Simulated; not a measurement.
# An Al vacancy in wurtzite AlN, 95 atoms, charge −3, part 2 of 2

PAW.

## 5. HSE06 single point

The input, in.yaml:

```yaml
crystal:
  lattice:
    - [9.341448, 0.000000, 0.000000]
    - [0.000000, 10.786575, 0.000000]
    - [0.000000, 0.000000, 9.967057]
  atoms:
    - { symbol: Al, position: [0.167475, 0.084181, 0.249202] }
    - { symbol: Al, position: [0.162393, 0.085366, 0.748458] }
    - { symbol: Al, position: [0.003622, 0.333495, 0.248167] }
    - { symbol: Al, position: [0.985188, 0.337569, 0.743757] }
    - { symbol: Al, position: [0.498719, 0.081192, 0.247857] }
    - { symbol: Al, position: [0.500199, 0.087962, 0.745763] }
    - { symbol: Al, position: [0.337935, 0.334422, 0.256838] }
    - { symbol: Al, position: [0.326042, 0.333709, 0.751826] }
    - { symbol: Al, position: [0.168098, 0.581974, 0.250709] }
    - { symbol: Al, position: [0.165018, 0.582674, 0.748651] }
    - { symbol: Al, position: [0.000813, 0.832641, 0.248861] }
    - { symbol: Al, position: [0.997813, 0.834588, 0.749120] }
    - { symbol: Al, position: [0.835251, 0.081716, 0.246390] }
    - { symbol: Al, position: [0.823114, 0.091212, 0.743665] }
    - { symbol: Al, position: [0.665398, 0.334084, 0.236353] }
    - { symbol: Al, position: [0.582282, 0.374612, 0.580565] }
    - { symbol: Al, position: [0.501131, 0.580359, 0.256968] }
    - { symbol: Al, position: [0.496785, 0.587193, 0.751814] }
    - { symbol: Al, position: [0.333529, 0.831896, 0.250850] }
    - { symbol: Al, position: [0.330392, 0.834950, 0.749504] }
    - { symbol: Al, position: [0.834953, 0.584803, 0.248054] }
    - { symbol: Al, position: [0.828863, 0.580288, 0.745875] }
    - { symbol: Al, position: [0.666939, 0.832425, 0.249177] }
    - { symbol: Al, position: [0.665327, 0.835456, 0.748303] }
    - { symbol: Al, position: [0.002401, 0.166961, 0.497885] }
    - { symbol: Al, position: [0.996636, 0.168921, 0.995232] }
    - { symbol: Al, position: [0.334341, 0.166514, 0.498737] }
    - { symbol: Al, position: [0.332037, 0.167539, 0.999178] }
    - { symbol: Al, position: [0.177016, 0.413460, 0.501009] }
    - { symbol: Al, position: [0.164235, 0.416341, 0.999379] }
    - { symbol: Al, position: [0.002546, 0.664985, 0.500699] }
    - { symbol: Al, position: [0.999060, 0.666395, 0.997584] }
    - { symbol: Al, position: [0.671514, 0.157301, 0.488867] }
    - { symbol: Al, position: [0.664648, 0.169230, 0.998985] }
    - { symbol: Al, position: [0.499622, 0.416635, 0.990742] }
    - { symbol: Al, position: [0.339420, 0.662291, 0.500647] }
    - { symbol: Al, position: [0.332386, 0.667364, 0.001798] }
    - { symbol: Al, position: [0.167275, 0.915477, 0.499417] }
    - { symbol: Al, position: [0.165114, 0.917926, 0.999375] }
    - { symbol: Al, position: [0.845173, 0.417527, 0.489782] }
    - { symbol: Al, position: [0.829536, 0.416528, 0.999563] }
    - { symbol: Al, position: [0.667304, 0.666466, 0.498990] }
    - { symbol: Al, position: [0.665785, 0.666841, 0.999476] }
    - { symbol: Al, position: [0.500011, 0.915049, 0.499944] }
    - { symbol: Al, position: [0.498839, 0.917405, 0.997629] }
    - { symbol: Al, position: [0.836018, 0.915558, 0.499750] }
    - { symbol: Al, position: [0.832076, 0.918141, 0.996559] }
    - { symbol: N, position: [0.000683, 0.166540, 0.186661] }
    - { symbol: N, position: [0.995951, 0.168259, 0.688547] }
    - { symbol: N, position: [0.333585, 0.165967, 0.189360] }
    - { symbol: N, position: [0.328927, 0.166013, 0.690664] }
    - { symbol: N, position: [0.168808, 0.416650, 0.189933] }
    - { symbol: N, position: [0.159031, 0.416437, 0.691545] }
    - { symbol: N, position: [0.002497, 0.667308, 0.188552] }
    - { symbol: N, position: [0.998511, 0.668784, 0.691369] }
    - { symbol: N, position: [0.666753, 0.160307, 0.192675] }
    - { symbol: N, position: [0.658958, 0.162564, 0.673230] }
    - { symbol: N, position: [0.496101, 0.419248, 0.188663] }
    - { symbol: N, position: [0.482742, 0.424679, 0.718418] }
    - { symbol: N, position: [0.333202, 0.666646, 0.192046] }
    - { symbol: N, position: [0.329091, 0.670411, 0.691655] }
    - { symbol: N, position: [0.166988, 0.916876, 0.190217] }
    - { symbol: N, position: [0.163850, 0.918371, 0.690353] }
    - { symbol: N, position: [0.839545, 0.419366, 0.193065] }
    - { symbol: N, position: [0.829698, 0.423668, 0.673856] }
    - { symbol: N, position: [0.667778, 0.666811, 0.189573] }
    - { symbol: N, position: [0.665262, 0.670076, 0.690840] }
    - { symbol: N, position: [0.499484, 0.914309, 0.188539] }
    - { symbol: N, position: [0.496856, 0.916842, 0.690970] }
    - { symbol: N, position: [0.834438, 0.914981, 0.187576] }
    - { symbol: N, position: [0.832557, 0.918942, 0.690345] }
    - { symbol: N, position: [0.166917, 0.080331, 0.439700] }
    - { symbol: N, position: [0.163857, 0.083741, 0.939582] }
    - { symbol: N, position: [0.009329, 0.331432, 0.436654] }
    - { symbol: N, position: [0.996607, 0.335204, 0.937290] }
    - { symbol: N, position: [0.498110, 0.078754, 0.436271] }
    - { symbol: N, position: [0.498294, 0.083381, 0.938614] }
    - { symbol: N, position: [0.335253, 0.326943, 0.443200] }
    - { symbol: N, position: [0.326823, 0.331795, 0.942679] }
    - { symbol: N, position: [0.168931, 0.581954, 0.441545] }
    - { symbol: N, position: [0.166072, 0.583908, 0.940382] }
    - { symbol: N, position: [0.001743, 0.831398, 0.439850] }
    - { symbol: N, position: [0.999140, 0.834051, 0.939984] }
    - { symbol: N, position: [0.841414, 0.078372, 0.435189] }
    - { symbol: N, position: [0.830519, 0.084012, 0.936778] }
    - { symbol: N, position: [0.683134, 0.324959, 0.431576] }
    - { symbol: N, position: [0.666272, 0.333232, 0.972389] }
    - { symbol: N, position: [0.505584, 0.589288, 0.442545] }
    - { symbol: N, position: [0.498135, 0.589071, 0.942995] }
    - { symbol: N, position: [0.332803, 0.832245, 0.441191] }
    - { symbol: N, position: [0.330839, 0.834595, 0.940830] }
    - { symbol: N, position: [0.836704, 0.586858, 0.436594] }
    - { symbol: N, position: [0.832552, 0.584237, 0.938756] }
    - { symbol: N, position: [0.669384, 0.835497, 0.440040] }
    - { symbol: N, position: [0.665845, 0.834452, 0.939480] }
  symmetry: { detect: false }
kpoints:
  mp_grid: { grid: [1, 1, 1], shift: [0.25, 0.25, 0.25] }
hamiltonian:
  xc: hse06
total_charge: -3
scf:
  occupations: { method: fermi_dirac, width: 0.01 }
output:
  forces: true
  eigenvalues: true
  populations: true
  charged_corrections: { epsilon: 8.5 }
  eigenstates: { kpoints: [[0.25, 0.25, 0.25]], e_range: [-6.0, 6.0], localisation: true }
```

Launch:

```console
> dft run in.yaml --threads 8 --pin off --max-ram 118750MiB --runs-dir r --events-out ev --progress --plain --backend cuda --devices 0,
```

The log of this run was not kept. Its report gave:

| item | value |
| --- | --- |
| plane waves | 19611 |
| k points | 1 |
| bands | 287 |
| electrons | 384 |
| SCF iterations | 16 |
| outer exchange loops | 2 |
| free energy (eV) | -43812.4786 |
| E at zero smearing (eV) | -43812.4786 |
| Fermi energy (eV) | 9.728 |
| largest force (eV/Å) | 0.266 on atom 59 |
| monopole term (eV) | 2.148 |

Wall time 20 s (1 × NVIDIA GB300 Max-Q with 8 threads of Arm Neoverse-V2, shared host); peak host memory 3.6 GiB.

At the single k point (¼, ¼, ¼) the filled levels end at 7.267 eV and the empty ones begin at 12.189 eV, a spacing of 4.92 eV.

Frontier states and how far they spread:

| level (eV) | spin | filling | atoms sharing it | main element | its share | largest atom |
| --- | --- | --- | --- | --- | --- | --- |
| -0.43 | both | 2.00 | 8.8 | N | 0.88 | N59 (0.26) |
| 0.00 | both | 2.00 | 4.3 | N | 0.88 | N87 (0.43) |
| 4.92 | both | 0.00 | 47.5 | N | 0.54 | Al16 (0.10) |
| 5.20 | both | 0.00 | 37.9 | Al | 0.58 | Al16 (0.12) |
| 5.28 | both | 0.00 | 80.8 | Al | 0.57 | – |
| 5.37 | both | 0.00 | 80.2 | Al | 0.55 | – |
| 5.45 | both | 0.00 | 67.5 | Al | 0.57 | – |

## 6. Summary of results

The summary covers parts 1 to 2.

```
                   level         time  top filled to lowest empty (eV)
      PBEsol, relaxation  6.6 s (GPU)                             3.49
                   HSE06   21 s (GPU)                             4.87
HSE06, at the band's top   20 s (GPU)                             4.92
```

| quantity | value |
| --- | --- |
| relaxation | 5 recorded steps, 3.56 eV gained |
| largest shift | 0.29 Å (N59) |
| barrier forwards, backwards | 2.30, 2.30 eV |
| jump | Al by 2.99 Å |
| band iterations | 10 |
| top less start by HSE06 | 2.52 eV |

Relaxation gains 3.56 eV, with shifts up to 0.29 Å (N59). The PBEsol barrier is 2.30 eV forwards and 2.30 eV back, about 89 times kT at 300 K, without charge corrections. The cell's size and k points aren't converged for it. The program's check left the order of the top open. On the same two geometries HSE06 gives 2.52 eV. At the same k points, PBEsol gives a spacing 1.38 eV smaller than the 4.87 eV of HSE06. In a defect cell this spacing can involve defect levels, so it need not be the gap.
